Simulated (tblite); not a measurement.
**C3H8OSi (SMILES C1C[SiH2]CO1) at GFN2-xTB**

Aim: the energy change on altering one bond length of C3H8OSi at GFN2-xTB, from 2 runs. 

The calculation is run with tblite 0.8.0.

21 further runs of the same task are left out: 21 set aside as unsound or not needed.

### Step 1. The molecule

The species is C3H8OSi (13 atoms), meant as a singlet with charge 0. As SMILES, `C1C[SiH2]CO1`. The shape is that of a PBE0-D4/def2-TZVP optimisation. This is one conformer, not always the lowest.

Bond lengths: C1–C2 1.532 Å, C2–Si3 1.886 Å, Si3–C4 1.904 Å, C1–O5 1.414 Å, C4–O5 1.422 Å, C1–H6 1.101 Å, C1–H7 1.091 Å, C2–H8 1.092 Å, C2–H9 1.091 Å, Si3–H10 1.489 Å, Si3–H11 1.487 Å, C4–H12 1.090 Å, C4–H13 1.100 Å. Some angles: C1–C2–Si3 101.8°, C2–C1–O5 110.2°, C2–Si3–C4 92.3°, Si3–C4–O5 103.8°, C1–O5–C4 110.4°, C1–C2–H8 110.6°, C1–C2–H9 112.1°, Si3–C2–H8 110.2°, Si3–C2–H9 114.0°, C2–C1–H6 109.8°.

### Step 2. Energy and forces at GFN2-xTB

The input, start.xyz:

```xyz
13

C     -1.055600     0.828700    -0.142400
C     -0.677400    -0.033300     1.066600
Si     0.957500    -0.786600     0.504800
C      0.733100    -0.143300    -1.272700
O     -0.646400     0.196600    -1.339000
H     -0.578400     1.817600    -0.059000
H     -2.132800     0.980700    -0.231000
H     -1.420100    -0.818400     1.226500
H     -0.603100     0.555300     1.982400
H      2.156300    -0.232500     1.191700
H      0.994800    -2.269400     0.609300
H      0.932900    -0.871100    -2.059800
H      1.359600     0.741200    -1.462700
```

The input, run.py:

```python
# GFN2-xTB energy and gradient with ASE
import json
import numpy as np
from ase.io import read
from tblite.ase import TBLite
from ase.units import kcal, mol as mol_
from ase.units import Debye

atoms = read("start.xyz")
start = atoms.get_positions()

atoms.calc = TBLite(method="GFN2-xTB", accuracy=0.1, spin_polarization=1.0, verbosity=0)
print(f"Energy: {atoms.get_potential_energy() / (kcal / mol_):.6f} kcal/mol")
print(f"Dipole: {np.linalg.norm(atoms.get_dipole_moment()) / Debye:.4f} D")
print("Charges:", np.round(atoms.get_charges(), 4))
print("Forces (eV/angstrom):")
for a, F in zip(atoms, atoms.get_forces()):
    print(f"{a.symbol:<2} {F[0]:11.6f} {F[1]:11.6f} {F[2]:11.6f}")
json.dump(dict(energy=atoms.get_potential_energy(), forces=atoms.get_forces().tolist(), dipole=atoms.get_dipole_moment().tolist(), charges=atoms.get_charges().tolist(),
               symbols=atoms.get_chemical_symbols(), start=start.tolist(), final=atoms.positions.tolist()), open("results.json", "w"))
```

Command:

```bash
$ python run.py
```

The log of the run:

```text
Energy: -10213.531236 kcal/mol
Dipole: 1.5870 D
Charges: [ 0.0862 -0.166   0.4663 -0.0204 -0.3391  0.0057  0.0364  0.0338  0.0247
 -0.0862 -0.0823  0.0321  0.0088]
Forces (eV/angstrom):
C    -0.069128   -0.027653   -0.138365
C    -0.108863    0.023318    0.190599
Si    0.893815   -0.704093    0.464330
C     0.033419    0.040218    0.017689
O    -0.029775    0.156939    0.016270
H     0.052418   -0.022848   -0.001242
H    -0.026496   -0.043455   -0.029764
H    -0.024539    0.167952   -0.008090
H    -0.134178   -0.014732   -0.148139
H    -0.321459   -0.064823   -0.220650
H    -0.064709    0.394267   -0.082016
H    -0.106182    0.078173    0.013716
H    -0.094324    0.016738   -0.074337
```

Run time: 1.6 s. Hardware: 1 thread of Intel Xeon at 2.50GHz (Skylake/Cascade Lake), shared host.

### Step 3. The distorted shape, same level

The input, script.py:

```python
import json
import numpy as np
from ase import Atoms
from ase.units import Bohr
from tblite.ase import TBLite
from ase.units import Hartree
from ase.units import Debye

system = Atoms(["C", "C", "Si", "C", "O", "H", "H", "H", "H", "H", "H", "H", "H"], positions=Bohr * np.array([
    [-2.265300, 1.005450, -0.316372],
    [-1.550605, -0.623494, 1.968307],
    [1.538908, -2.047025, 0.906658],
    [1.114853, -0.831364, -2.452330],
    [-1.492024, -0.189046, -2.577619],
    [-1.093018, 3.434766, -0.111494],
    [-4.300913, 1.292688, -0.483802],
    [-2.954105, -2.107118, 2.270474],
    [-1.410199, 0.488798, 3.698918],
    [3.804312, -0.999928, 2.204711],
    [1.609395, -4.849111, 1.104135],
    [1.492421, -2.206707, -3.939733],
    [2.298767, 0.840099, -2.811378],
]))
start = system.get_positions()

system.calc = TBLite(
    method="GFN2-xTB",
    multiplicity=1,
    accuracy=0.1,
    spin_polarization=1.0,
)
print(f"Energy: {system.get_potential_energy() / Hartree:.6f} Eh")
print(f"Dipole: {np.linalg.norm(system.get_dipole_moment()) / Debye:.4f} D")
print("Charges:", np.round(system.get_charges(), 4))
print("Forces (eV/angstrom):")
for a, F in zip(system, system.get_forces()):
    print(f"{a.symbol:<2} {F[0]:11.6f} {F[1]:11.6f} {F[2]:11.6f}")
json.dump(dict(energy=system.get_potential_energy(), forces=system.get_forces().tolist(), dipole=system.get_dipole_moment().tolist(), charges=system.get_charges().tolist(),
               symbols=system.get_chemical_symbols(), start=start.tolist(), final=system.positions.tolist()), open("results.json", "w"))
```

Command:

```bash
$ python script.py
```

The log of the run:

```text
------------------------------------------------------------
  cycle        total energy    energy error   density error
------------------------------------------------------------
      1     -16.06912044714  -1.6218931E+01   1.7296621E-01
      2     -16.22859459164  -1.5947414E-01   5.4697454E-02
      3     -16.23881605653  -1.0221465E-02   5.1271204E-02
      4     -16.24618441939  -7.3683629E-03   1.7613894E-02
      5     -16.24625364030  -6.9220904E-05   9.1630757E-03
      6     -16.24646541216  -2.1177186E-04   2.1637409E-03
      7     -16.24647459653  -9.1843747E-06   7.4909841E-04
      8     -16.24647627432  -1.6777851E-06   3.3036080E-04
      9     -16.24647667356  -3.9924065E-07   1.1136338E-04
     10     -16.24647670608  -3.2517612E-08   3.1492829E-05
     11     -16.24647670784  -1.7593997E-09   1.4625982E-05
     12     -16.24647670877  -9.3094954E-10   7.1429905E-06
     13     -16.24647670903  -2.6027891E-10   1.4526166E-06
------------------------------------------------------------

 total:                                   0.029 sec
Energy: -16.246477 Eh
Dipole: 1.5115 D
Charges: [ 0.1028 -0.162   0.4677 -0.0206 -0.3232 -0.0656  0.0482  0.0385  0.0317
 -0.0837 -0.0803  0.0325  0.0141]
Forces (eV/angstrom):
C     1.082134    1.743993   -0.352139
C     0.070897    0.428223    0.069655
Si    0.968716   -0.665470    0.496066
C     0.056283   -0.044550   -0.009887
O    -0.050084    0.804141    0.683859
H    -1.477893   -3.118844   -0.280479
H     0.220226    0.304190   -0.020221
H    -0.085863    0.211920   -0.068114
H    -0.134030   -0.048237   -0.145167
H    -0.330924   -0.083803   -0.231377
H    -0.063923    0.380652   -0.084956
H    -0.104874    0.070568    0.002502
H    -0.150665    0.017218   -0.059741
```

Run time: 0.53 s. Hardware: 1 thread of Intel Xeon at 2.50GHz (Skylake/Cascade Lake), shared host.

### Step 4. What came out

Level: GFN2-xTB.

```
                                                         quantity         value
                                        first shape: total energy  -16.27630 Eh
                                       first shape: dipole moment        1.59 D
                            first shape: largest force on an atom    1.229 eV/Å
                                    distorted shape: total energy  -16.24648 Eh
                                   distorted shape: dipole moment        1.51 D
                        distorted shape: largest force on an atom    3.463 eV/Å
energy change with the C1–H6 bond stretched from 1.101 to 1.432 Å      0.811 eV
```

In words: With the C1–H6 bond stretched from 1.101 to 1.432 Å the energy rises by 0.81 eV (18.7 kcal/mol). The first shape isn't relaxed at this level, so the change isn't measured from a minimum. The largest force (first shape) is 1.23 eV/Å: the shape isn't a stationary point for this species at this level. Mulliken charges (distorted shape) run from -0.32 on O5 to +0.47 on Si3.
